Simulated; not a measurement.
# PbS: elastic constants, part 2 of 2

This session takes PbS and sets out to find the equilibrium cell, tighten the relaxation for response calculations and compute the elastic constants.

DFT PBEsol, scalar-relativistic, plane waves, PAW.

### 4 Full relaxation

input.yaml

```yaml
crystal:
  lattice:
    - [2.0470855246, -5.7809941882, 0.0]
    - [2.0470855246, 5.7809941882, 0.0]
    - [0.0, 0.0, 4.2424409668]
  atoms:
    - { symbol: Pb, position: [0.8729610788, 0.1270389212, 0.75] }
    - { symbol: Pb, position: [0.1270389212, 0.8729610788, 0.25] }
    - { symbol: S, position: [0.6409840555, 0.3590159445, 0.75] }
    - { symbol: S, position: [0.3590159445, 0.6409840555, 0.25] }
basis:
  ecutwfc: 420
kpoints:
  mp_grid: { grid: [8, 8, 6] }
hamiltonian:
  xc: pbesol
scf:
  occupations: { method: gaussian, width: 0.02 }
output:
  forces: true
  stress: true
  eigenvalues: true
relax:
  adjacent_minimum: "off"
  f_tol: 0.005
  max_steps: 80
  cell: { stress_tol: 0.05 }
```

Started as:

```bash
$ dft run input.yaml --threads 2 --pin off --max-ram 5120MiB --backend cpu --events-out ev --progress --plain --runs-dir out
```

Standard output (excerpt; [...] marks lines left out):

```text
Warning: RAYON_NUM_THREADS=2 ignored (pool sized by the plan → 2); use --threads N
[...]
Pseudopotentials: kind: paw
Pseudopotential: Pb, paw, valence charge 14, recommended cutoff 420 eV (normal), Pb.paw
Pseudopotential: S, paw, valence charge 6, recommended cutoff 420 eV (normal), S.paw
Functional definition: PBEsol
[...]
Crystal: 4 atoms, lattice volume = 100.412 Å³
Basis set: ecut = 420 eV, 1963 PW (Γ), exchange–correlation on 90×90×60 points (8 copies of the dense FFT grid, shifted against one another)
Bands: 24, of which v1, the nominal top of the filled ones, is band 20 counted from 1 (19 counted from 0)
Symmetry: 8 space group operations
Space group: Cmcm (ITA 63), of the structure as read, at distance tolerance 4.6e-5 Å
k-points: 84 of 384
[...]
SCF iter   1: F=—  HF=-25281.732627 eV  |F-HF|=—  |Δ(HF+E_count)|=         —  Δρ=4.83e-3  dr2=4.33e-2  ethr=1.77e-3  ⟨swp⟩=7.4  Hψ=10329  notcnv=0
[...]
  atom   4  S      0.00000000     0.00106480     0.00000000
[...]
--- Stress (GPa, compression-positive) ---
        0.014684      -0.000000       0.000000
       -0.000000      -0.000804      -0.000000
        0.000000      -0.000000       0.009700
  P = ⅓ Tr σ = 0.0079 GPa (0.079 kbar)
--- Band table (eV; the first three rows and the last of 84) ---
[... band rows left out ...]
[...]
--- Relaxed structure (3 steps of the walk, 3 accepted, 1 SCFs on fresh bases) ---
  F+E_penalty+E_count = -25281.71844592 eV   max|allowed force component| = 1.065e-3 eV/Å   (the final SCF, on the basis selected at the relaxed cell)
  cell:  # Å, volume = 100.5951 Å³
    - [2.04856697686838, -5.797056254726118, 0.0]
    - [2.04856697686838, 5.797056254726118, 0.0]
    - [0.0, 0.0, 4.235348276109219]
  atoms:
    - { symbol: Pb, position: [0.8729249111365422, 0.1270750888634577, 0.7500000000000001] }
    - { symbol: Pb, position: [0.1270750888634577, 0.8729249111365422, 0.25] }
    - { symbol: S, position: [0.6409773693780674, 0.3590226306219326, 0.7500000000000001] }
    - { symbol: S, position: [0.3590226306219326, 0.6409773693780674, 0.25] }
```

It took 54 s on 2 threads of Intel Xeon at 2.50GHz (Skylake/Cascade Lake), shared host; peak memory 0.53 GiB.

The steps of the relaxation:

```csv
step,E - E(step 1) (eV/cell),largest force component (eV/Å),pressure (GPa),volume (Å³)
1,0.0000,0.0268,0.11,100.41
2,-0.0003,0.0068,-0.06,100.71
3,-0.0003,0.0011,0.01,100.60
4,-0.0003,0.0011,0.01,100.60
```

Step 1 is the start. Step 4 repeats the geometry before it on a plane-wave basis chosen anew for that cell, so its energy need not be comparable with the rows above.

Lengths and angles in the start's conventional setting:

|  | before | after | change |
| --- | --- | --- | --- |
| a (Å) | 4.094 | 4.097 | +0.1 % |
| b (Å) | 11.562 | 11.594 | +0.3 % |
| c (Å) | 4.242 | 4.235 | -0.2 % |
| volume (Å³/atom) | 25.10 | 25.15 | +0.2 % |
| shortest distance (Å) | 2.682 | 2.689 | +0.3 % |
| space group (0.01 Å) | Cmcm | Cmcm | same |

The run keeps the 8 symmetry operations of the start, so it could not have lowered the symmetry.

### 5 Tight relaxation for the response runs

Response runs need a geometry at rest under their own mesh and occupations; hence this stricter relaxation.

input.yaml

```yaml
crystal:
  lattice:
    - [2.0485669769, -5.7970562547, 0.0]
    - [2.0485669769, 5.7970562547, 0.0]
    - [0.0, 0.0, 4.2353482761]
  atoms:
    - { symbol: Pb, position: [0.8729249111, 0.1270750889, 0.75] }
    - { symbol: Pb, position: [0.1270750889, 0.8729249111, 0.25] }
    - { symbol: S, position: [0.6409773694, 0.3590226306, 0.75] }
    - { symbol: S, position: [0.3590226306, 0.6409773694, 0.25] }
basis:
  ecutwfc: 420
kpoints:
  mp_grid: { grid: [8, 8, 6] }
hamiltonian:
  xc: pbesol
scf:
  occupations: { method: fixed }
output:
  forces: true
  stress: true
  eigenvalues: true
relax:
  adjacent_minimum: "off"
  f_tol: 0.001
  max_steps: 60
  cell: { stress_tol: 0.01 }
```

Started as:

```bash
$ dft run input.yaml --threads 2 --pin off --max-ram 5120MiB --backend cpu --events-out ev --progress --plain --runs-dir out
```

Standard output:

```text
Warning: RAYON_NUM_THREADS=2 ignored (pool sized by the plan → 2); use --threads N
Engine: dft, x86_64-unknown-linux-gnu
Pseudopotentials: kind: paw
Pseudopotential: Pb, paw, valence charge 14, recommended cutoff 420 eV (normal), Pb.paw
Pseudopotential: S, paw, valence charge 6, recommended cutoff 420 eV (normal), S.paw
Functional definition: PBEsol
  exchange = pbesol_x
  correlation = pbesol_c
Crystal: 4 atoms, lattice volume = 100.595 Å³
Basis set: ecut = 420 eV, 1955 PW (Γ), exchange–correlation on 90×90×60 points (8 copies of the dense FFT grid, shifted against one another)
Bands: 24, of which v1, the nominal top of the filled ones, is band 20 counted from 1 (19 counted from 0)
Symmetry: 8 space group operations
Space group: Cmcm (ITA 63), of the structure as read, at distance tolerance 4.7e-5 Å
k-points: 84 of 384
Non-local potential: Pb, projectors of the file, l = 0: 2, l = 1: 2, l = 2: 2, l = 3: 2
Non-local potential: S, projectors of the file, l = 0: 2, l = 1: 2, l = 2: 2
PAW form: soft (Blöchl's): semilocal exchange-correlation on the pseudo side does not see the compensation charge
PAW frozen core: Pb, regenerated for the run's functional, and the local potential with it (the file was generated under x = pbe(κ = 0.804, μ = 0.2195149727645171), c = pbe(β = 0.06672455060314922))
PAW frozen core: S, regenerated for the run's functional, and the local potential with it (the file was generated under x = pbe(κ = 0.804, μ = 0.2195149727645171), c = pbe(β = 0.06672455060314922))
PAW one-centre angular grid: Pb, 590 points (default); XC on 64 Gauss nodes
PAW one-centre angular grid: S, 110 points (default); XC on 64 Gauss nodes
Initial density: superposition of atomic densities (neutral atoms: chi_scale 0, normalization atom), corrected by the library's trained network
Initial wavefunctions: pseudopotential atomic-orbital guess
Functional: x = pbesol(κ = 0.804, μ = 0.12345679012345678), c = pbesol(β = 0.046)
SCF iter   1: F=—  HF=-25281.732843 eV  |F-HF|=—  |Δ(HF+E_count)|=         —  Δρ=4.82e-3  dr2=4.32e-2  ethr=1.77e-3  ⟨swp⟩=5.0  Hψ=8151  notcnv=0  defer=146
preconditioner: auto → Resta (q_TF=auto, 2.340 Å⁻¹)  ε∞=3.8  [insulator: Δε(μ)=1.007 eV  Ē_g=13.981 eV  n_scr=26 (ndim 8)  ℏωp=23.4 eV  f_vac=0.000  ε∞_Penn≈3.8]
SCF iter   2: F=—  HF=-25281.719211 eV  |F-HF|=—  |Δ(HF+E_count)|=   1.36e-2  Δρ=1.54e-3  dr2=3.22e-3  ethr=1.08e-4  ⟨swp⟩=2.1  Hψ=3244  notcnv=0  defer=168
SCF iter   3: F=—  HF=-25281.718469 eV  |F-HF|=—  |Δ(HF+E_count)|=   7.42e-4  Δρ=5.13e-4  dr2=2.86e-4  ethr=8.06e-6  ⟨swp⟩=3.0  Hψ=3864  notcnv=0  defer=168
SCF iter   4: F=—  HF=-25281.718473 eV  |F-HF|=—  |Δ(HF+E_count)|=   4.71e-6  Δρ=1.59e-4  dr2=2.73e-5  ethr=7.15e-7  ⟨swp⟩=2.0  Hψ=3298  notcnv=0  defer=140
SCF iter   5: F=—  HF=-25281.718446 eV  |F-HF|=—  |Δ(HF+E_count)|=   2.78e-5  Δρ=2.48e-5  dr2=5.06e-7  ethr=6.83e-8  ⟨swp⟩=2.5  Hψ=3675  notcnv=0  defer=102
SCF iter   6: F=-25281.718446 eV  HF=-25281.718446 eV  |F-HF|=8.29e-10  |Δ(HF+E_count)|=   3.22e-7  Δρ=4.86e-6  dr2=2.64e-8  ethr=2.50e-10  ⟨swp⟩=8.1  Hψ=11583  notcnv=0
SCF 1 converged in 6 iterations: F = -25281.718446 eV  dr2 = 2.64e-8
relax step   1: F+E_penalty+E_count = -25281.71844591 eV  Δ(F+E_penalty+E_count) = +0.000e0 eV  max|allowed force component| = 1.089e-3 eV/Å  Δτ_max = 0.0000 Å  P = +0.008 GPa  Ω = 100.595 Å³  (6 SCF iters, dr2 threshold 1.00e-7 eV, accepted)
Crystal: 4 atoms, lattice volume = 100.632 Å³
Initial density: handed on by an earlier stage of this run
Initial wavefunctions: those handed on with the density
iter 1 solved again at ethr=3.06e-9 eV; its pass at ethr=3.10e-3 eV (dr2=1.22e-6 eV) is discarded
SCF iter   1: F=—  HF=-25281.718479 eV  |F-HF|=—  |Δ(HF+E_count)|=         —  Δρ=2.15e-5  dr2=8.49e-7  ethr=3.06e-9  ⟨swp⟩=2.9  Hψ=9323  notcnv=0  defer=8
preconditioner: auto → Resta (q_TF=auto, 2.339 Å⁻¹)  ε∞=3.8  [insulator: Δε(μ)=1.087 eV  Ē_g=13.998 eV  n_scr=26 (ndim 8)  ℏωp=23.4 eV  f_vac=0.000  ε∞_Penn≈3.8]
SCF iter   2: F=—  HF=-25281.718443 eV  |F-HF|=—  |Δ(HF+E_count)|=   3.56e-5  Δρ=1.24e-5  dr2=2.07e-7  ethr=2.12e-9  ⟨swp⟩=2.0  Hψ=2473  notcnv=0  defer=8
SCF iter   3: F=—  HF=-25281.718443 eV  |F-HF|=—  |Δ(HF+E_count)|=   3.91e-8  Δρ=2.35e-6  dr2=1.10e-8  ethr=5.17e-10  ⟨swp⟩=2.1  Hψ=2506  notcnv=0  defer=8
SCF iter   4: F=-25281.718443 eV  HF=-25281.718443 eV  |F-HF|=2.00e-10  |Δ(HF+E_count)|=  2.84e-10  Δρ=6.40e-7  dr2=5.01e-10  ethr=1.41e-12  ⟨swp⟩=7.1  Hψ=13396  notcnv=0
SCF 2 converged in 4 iterations: F = -25281.718443 eV  dr2 = 5.01e-10
relax step   2: F+E_penalty+E_count = -25281.71844289 eV  Δ(F+E_penalty+E_count) = +3.023e-6 eV  max|allowed force component| = 9.415e-4 eV/Å  Δτ_max = 0.0006 Å  P = -0.010 GPa  Ω = 100.632 Å³  energy of the carried Pulay correction = -3.392e-6 eV  (4 SCF iters, dr2 threshold 5.63e-10 eV, accepted)
Crystal: 4 atoms, lattice volume = 100.617 Å³
iter 1 solved again at ethr=5.01e-10 eV; its pass at ethr=3.10e-3 eV (dr2=2.00e-7 eV) is discarded
SCF iter   1: F=—  HF=-25281.718480 eV  |F-HF|=—  |Δ(HF+E_count)|=         —  Δρ=1.02e-5  dr2=1.30e-7  ethr=5.01e-10  ⟨swp⟩=2.9  Hψ=9279  notcnv=0  defer=2
preconditioner: auto → Resta (q_TF=auto, 2.339 Å⁻¹)  ε∞=3.8  [insulator: Δε(μ)=1.088 eV  Ē_g=13.999 eV  n_scr=26 (ndim 8)  ℏωp=23.4 eV  f_vac=0.000  ε∞_Penn≈3.8]
SCF iter   2: F=—  HF=-25281.718445 eV  |F-HF|=—  |Δ(HF+E_count)|=   3.55e-5  Δρ=5.82e-6  dr2=3.54e-8  ethr=3.24e-10  ⟨swp⟩=2.4  Hψ=2521  notcnv=0  defer=2
SCF iter   3: F=—  HF=-25281.718445 eV  |F-HF|=—  |Δ(HF+E_count)|=   8.36e-9  Δρ=7.96e-7  dr2=9.75e-10  ethr=8.84e-11  ⟨swp⟩=2.2  Hψ=2614  notcnv=0  defer=2
SCF iter   4: F=-25281.718445 eV  HF=-25281.718445 eV  |F-HF|=3.64e-12  |Δ(HF+E_count)|=  8.73e-11  Δρ=2.24e-7  dr2=5.83e-11  ethr=1.00e-12  ⟨swp⟩=7.6  Hψ=10975  notcnv=0
SCF 3 converged in 4 iterations: F = -25281.718445 eV  dr2 = 5.83e-11
relax step   3: F+E_penalty+E_count = -25281.71844494 eV  Δ(F+E_penalty+E_count) = -2.058e-6 eV  max|allowed force component| = 1.428e-4 eV/Å  Δτ_max = 0.0003 Å  P = -0.001 GPa  Ω = 100.617 Å³  energy of the carried Pulay correction = -2.016e-6 eV  (4 SCF iters, dr2 threshold 3.78e-10 eV, accepted)
Initial wavefunctions: pseudopotential atomic-orbital guess (no wavefunctions were taken with the density)
iter 1 solved again at ethr=1.94e-7 eV; its pass at ethr=3.10e-3 eV (dr2=7.76e-5 eV) is discarded
SCF iter   1: F=—  HF=-25281.718485 eV  |F-HF|=—  |Δ(HF+E_count)|=         —  Δρ=3.38e-6  dr2=4.40e-10  ethr=1.94e-7  ⟨swp⟩=3.1  Hψ=14188  notcnv=0  defer=168
eigensolver tolerance schedule: the retry pair's looser diagonalisation over-reported the residual by 176349.02 of it (diagonalisation noise at an unbounded share of the residual, at the tolerance the schedule requests for it); recorded, not acted on — ethr = c·dr2/N_el stays at c = 1.0e-1
preconditioner: auto → Resta (q_TF=auto, 2.339 Å⁻¹)  ε∞=3.8  [insulator: Δε(μ)=1.088 eV  Ē_g=13.998 eV  n_scr=26 (ndim 8)  ℏωp=23.4 eV  f_vac=0.000  ε∞_Penn≈3.8]
SCF iter   2: F=—  HF=-25281.718447 eV  |F-HF|=—  |Δ(HF+E_count)|=   3.78e-5  Δρ=1.71e-6  dr2=1.72e-10  ethr=1.10e-12  ⟨swp⟩=4.0  Hψ=6212  notcnv=0  defer=149
SCF iter   3: F=—  HF=-25281.718447 eV  |F-HF|=—  |Δ(HF+E_count)|=   9.10e-9  Δρ=7.73e-7  dr2=2.76e-11  ethr=1.00e-12  ⟨swp⟩=1.0  Hψ=2019  notcnv=0  defer=149
SCF iter   4: F=—  HF=-25281.718447 eV  |F-HF|=—  |Δ(HF+E_count)|=   2.34e-9  Δρ=4.43e-8  dr2=1.75e-12  ethr=1.00e-12  ⟨swp⟩=1.0  Hψ=2016  notcnv=0  defer=149
SCF iter   5: F=-25281.718447 eV  HF=-25281.718447 eV  |F-HF|=3.64e-12  |Δ(HF+E_count)|=  3.64e-12  Δρ=2.66e-8  dr2=3.07e-13  ethr=1.00e-12  ⟨swp⟩=9.5  Hψ=12121  notcnv=0
SCF 4 converged in 5 iterations: F = -25281.718447 eV  dr2 = 3.07e-13
relax step   4: F+E_penalty+E_count = -25281.71844668 eV  Δ(F+E_penalty+E_count) = -1.734e-6 eV  max|allowed force component| = 1.432e-4 eV/Å  Δτ_max = 0.0000 Å  P = -0.001 GPa  Ω = 100.617 Å³  stress off target by 1.48e-3 GPa  SCF on the basis re-selected at this cell (its energy is not comparable with the rows above)  (5 SCF iters)
basis re-selected at this cell: Δ(F+E_penalty+E_count) = -1.734e-6 eV, ΔP = +0.000 GPa vs the last step (what re-selecting the basis moved, of the pressure what is left beyond the Pulay correction that the steps carried, after the strain that the cell walked since its last selection, with what the two solves' SCF thresholds leave and, on support functions, any second-order correction that the steps lacked; it is no measure of the basis error at this ecutwfc). This SCF's stress stands 1.48e-3 GPa from its target on what of the cell is left free (relax.cell.stress_tol is 1.00e-2 GPa) and its largest allowed force component is 1.43e-4 eV/Å (relax.f_tol is 1.00e-3 eV/Å): within both
SCF converged after 5 iterations
Free energy (F): -25281.718447 eV
Harris-Foulkes:  -25281.718447 eV  (|F-HF|=3.64e-12)
Internal energy: -25281.718447 eV  (E = F + TS)
E sigma→0 (E₀):  -25281.718447 eV
Fermi energy:    8.199687 eV
--- Per-component energies (eV) ---
  E_band       = -99.766230
  E_kinetic    = 788.276415
  E_local      = -2410.204476  (includes V_loc(G=0)·N_el)
  E_nonlocal   = 761.913242
  E_hartree    = 938.290794
  E_xc         = -630.877437
  E_vxc        = -440.746132  (∫ρ·V_xc dr)
  E_paw        = -21676.787987  (= ΣΔE_a)
  E_vpaw       = -675.586958  (= ΣTr[D̂ρ^β])
  E_aug_tail   = 0.000096  (compensation charges beyond the density's cutoff)
  E_ewald      = -3052.577226
  E_core_change = 0.248132  (= ΣΔE_core)
  E_smearing   = -0.000000  (= −TS)
  E_closure    = 0.000000  (closes the sum)
  Σ components = -25281.718447   (vs F -25281.718447, Δ=0.00e0)
--- Forces (eV/Å), atoms counted from 1 ---
  atom   1  Pb     0.00000000     0.00012994    -0.00000000
  atom   2  Pb    -0.00000000    -0.00012994     0.00000000
  atom   3  S     -0.00000000    -0.00014317     0.00000000
  atom   4  S      0.00000000     0.00014317    -0.00000000
  max |Σ_I F_I| component: 1.39e-17 eV/Å
--- Stress (GPa, compression-positive) ---
       -0.000227      -0.000000       0.000000
       -0.000000      -0.001156       0.000000
        0.000000       0.000000      -0.001482
  P = ⅓ Tr σ = -0.0010 GPa (-0.010 kbar)
--- Band table (eV; the first three rows and the last of 84) ---
  k-point 0: bands = ["-8.2409", "-8.1221", "-8.1183", "-8.0926", "-8.0520", "-8.0492", "-8.0460", "-8.0321", "-8.0257", "-7.9579", "-5.1062", "-3.0972", "1.4358", "2.2839", "3.5888", "4.9608", "5.6976", "6.2870", "6.5665", "7.5536", "12.6932", "12.7136", "13.1197", "13.7123"]
  k-point 1: bands = ["-8.2201", "-8.1197", "-8.1192", "-8.0809", "-8.0649", "-8.0649", "-8.0462", "-8.0196", "-8.0167", "-7.9714", "-4.9382", "-3.1085", "0.9330", "1.8865", "3.7464", "5.4723", "5.9079", "6.4736", "6.9438", "7.3863", "12.0874", "12.3653", "12.6045", "13.0160"]
  k-point 2: bands = ["-8.1775", "-8.1264", "-8.1002", "-8.0873", "-8.0869", "-8.0574", "-8.0400", "-8.0095", "-8.0083", "-8.0044", "-4.4628", "-3.2825", "0.2982", "1.0458", "4.2967", "5.8466", "6.4549", "6.8877", "7.4086", "7.7228", "10.7365", "10.7693", "11.1671", "11.7728"]
  k-point 83: bands = ["-8.1589", "-8.1589", "-8.0764", "-8.0764", "-8.0540", "-8.0540", "-8.0258", "-8.0258", "-8.0182", "-8.0182", "-3.7180", "-3.7180", "-0.1912", "-0.1912", "6.8404", "6.8404", "6.9800", "6.9800", "7.6205", "7.6205", "9.8184", "9.8184", "11.3669", "11.3669"]
--- Relaxed structure (3 steps of the walk, 3 accepted, 1 SCFs on fresh bases) ---
  F+E_penalty+E_count = -25281.71844668 eV   max|allowed force component| = 1.432e-4 eV/Å   (the final SCF, on the basis selected at the relaxed cell)
  cell:  # Å, volume = 100.6171 Å³
    - [2.0488569472376823, -5.79746499336403, -2.486906727747249e-20]
    - [2.0488569472376823, 5.79746499336403, 2.4869067277471473e-20]
    - [-1.05233802246483e-33, 1.81694219607511e-20, 4.235376961501959]
  atoms:
    - { symbol: Pb, position: [0.8729214104749792, 0.12707858952502088, 0.75] }
    - { symbol: Pb, position: [0.12707858952502088, 0.8729214104749792, 0.25] }
    - { symbol: S, position: [0.6410069055939436, 0.3589930944060565, 0.75] }
    - { symbol: S, position: [0.3589930944060565, 0.6410069055939436, 0.25] }
```

It took 52 s on 2 threads of Intel Xeon at 2.50GHz (Skylake/Cascade Lake), shared host; peak memory 0.53 GiB.

The steps of the relaxation:

```csv
step,E - E(step 1) (eV/cell),largest force component (eV/Å),pressure (GPa),volume (Å³)
1,0.0000,0.0011,0.01,100.60
2,0.0000,0.0009,-0.01,100.63
3,0.0000,0.0001,0.00,100.62
4,0.0000,0.0001,0.00,100.62
```

Step 1 is the start. Step 4 repeats the geometry before it on a plane-wave basis chosen anew for that cell, so its energy need not be comparable with the rows above.

Lengths and angles in the start's conventional setting:

|  | before | after | change |
| --- | --- | --- | --- |
| a (Å) | 4.097 | 4.098 | 0.0 % |
| b (Å) | 11.594 | 11.595 | 0.0 % |
| c (Å) | 4.235 | 4.235 | 0.0 % |
| volume (Å³/atom) | 25.15 | 25.15 | 0.0 % |
| shortest distance (Å) | 2.689 | 2.689 | 0.0 % |
| space group (0.01 Å) | Cmcm | Cmcm | same |

The run keeps the 8 symmetry operations of the start, so it could not have lowered the symmetry.

### 6 Strained cells: the elastic tensor

input.yaml

```yaml
crystal:
  lattice:
    - [2.0488569472, -5.7974649934, 0.0]
    - [2.0488569472, 5.7974649934, 0.0]
    - [0.0, 0.0, 4.2353769615]
  atoms:
    - { symbol: Pb, position: [0.8729214105, 0.1270785895, 0.75] }
    - { symbol: Pb, position: [0.1270785895, 0.8729214105, 0.25] }
    - { symbol: S, position: [0.6410069056, 0.3589930944, 0.75] }
    - { symbol: S, position: [0.3589930944, 0.6410069056, 0.25] }
basis:
  ecutwfc: 420
kpoints:
  mp_grid: { grid: [8, 8, 6] }
hamiltonian:
  xc: pbesol
scf:
  occupations: { method: fixed }
output:
  forces: true
  stress: true
  eigenvalues: true
elastic:
  mode: relaxed_ion
  stencil: two_point
```

Started as:

```bash
$ dft run input.yaml --threads 2 --pin off --max-ram 5120MiB --backend cpu --events-out ev --progress --plain --runs-dir out
```

Standard output (excerpt; [...] marks lines left out):

```text
Warning: RAYON_NUM_THREADS=2 ignored (pool sized by the plan → 2); use --threads N
[...]
Pseudopotentials: kind: paw
Pseudopotential: Pb, paw, valence charge 14, recommended cutoff 420 eV (normal), Pb.paw
Pseudopotential: S, paw, valence charge 6, recommended cutoff 420 eV (normal), S.paw
Functional definition: PBEsol
[...]
Crystal: 4 atoms, lattice volume = 100.617 Å³
Basis set: ecut = 420 eV, 1955 PW (Γ), exchange–correlation on 90×90×60 points (8 copies of the dense FFT grid, shifted against one another)
Bands: 24, of which v1, the nominal top of the filled ones, is band 20 counted from 1 (19 counted from 0)
Symmetry: 8 space group operations
Space group: Cmcm (ITA 63), of the structure as read, at distance tolerance 4.7e-5 Å
k-points: 84 of 384
[...]
SCF iter   1: F=—  HF=-25281.732793 eV  |F-HF|=—  |Δ(HF+E_count)|=         —  Δρ=4.82e-3  dr2=4.32e-2  ethr=1.77e-3  ⟨swp⟩=5.0  Hψ=8154  notcnv=0  defer=146
[...]
     2.000e-3       0.0315      -25281.7184278       7   41116   1987   relax 3 steps, max|allowed force component| 2.43e-6 eV/Å
  strain η (Voigt 13):  stress-route row diagonal C_55 = 64.57 GPa, energy-path curvature d²(F+E_count+ΔE)/dδ²/Ω₀ = 64.57 GPa
         δ    σ_13 (GPa)             F (eV)   n_scf  n_hpsi   n_pw
    -2.000e-3      -0.1291      -25281.7183663       8   44140   1987   relax 1 steps, max|allowed force component| 3.67e-6 eV/Å
     2.000e-3       0.1291      -25281.7183663       8   44142   1987   relax 1 steps, max|allowed force component| 3.67e-6 eV/Å
  strain η (Voigt 12):  stress-route row diagonal C_66 = -4.26 GPa, energy-path curvature d²(F+E_count+ΔE)/dδ²/Ω₀ = -4.26 GPa
         δ    σ_12 (GPa)             F (eV)   n_scf  n_hpsi   n_pw
    -2.000e-3       0.0085      -25281.7184532       7   48828   1987   relax 5 steps, max|allowed force component| 1.35e-5 eV/Å
     2.000e-3      -0.0085      -25281.7184532       8   52586   1987   relax 5 steps, max|allowed force component| 2.13e-5 eV/Å
```

Run time: 11 min. Hardware: 2 threads of Intel Xeon at 2.50GHz (Skylake/Cascade Lake), shared host; peak memory 0.66 GiB.

### 7 Results

The summary covers parts 1 to 2. Changes of volume or cell count from the first structure of part 1.

```
                                                               quantity                                                                       value
                                            relaxed cell (conventional)  a = 4.098 Å, b = 11.595 Å, c = 4.235 Å, α = 90.00°, β = 90.00°, γ = 90.00°
                                                   space group (0.01 Å)                                                               Cmcm (No. 63)
                                                                 volume                                                               25.15 Å³/atom
formation energy (elements from runs with the same settings, not shown)                                                               -0.51 eV/atom
                                            C11, C12, C44 (relaxed-ion)                                                               96, 7, 16 GPa
                                            C33, C13, C66 (relaxed-ion)                                                              93, 55, -4 GPa
```

In words: The relaxed volume is 9.4 % larger than at the start. The relaxed-ion tensor has an eigenvalue of -4.3 GPa, so some strain lowers the energy: the cell is mechanically unstable. These runs have no spin-orbit coupling; with Pb it would split and shift bands.
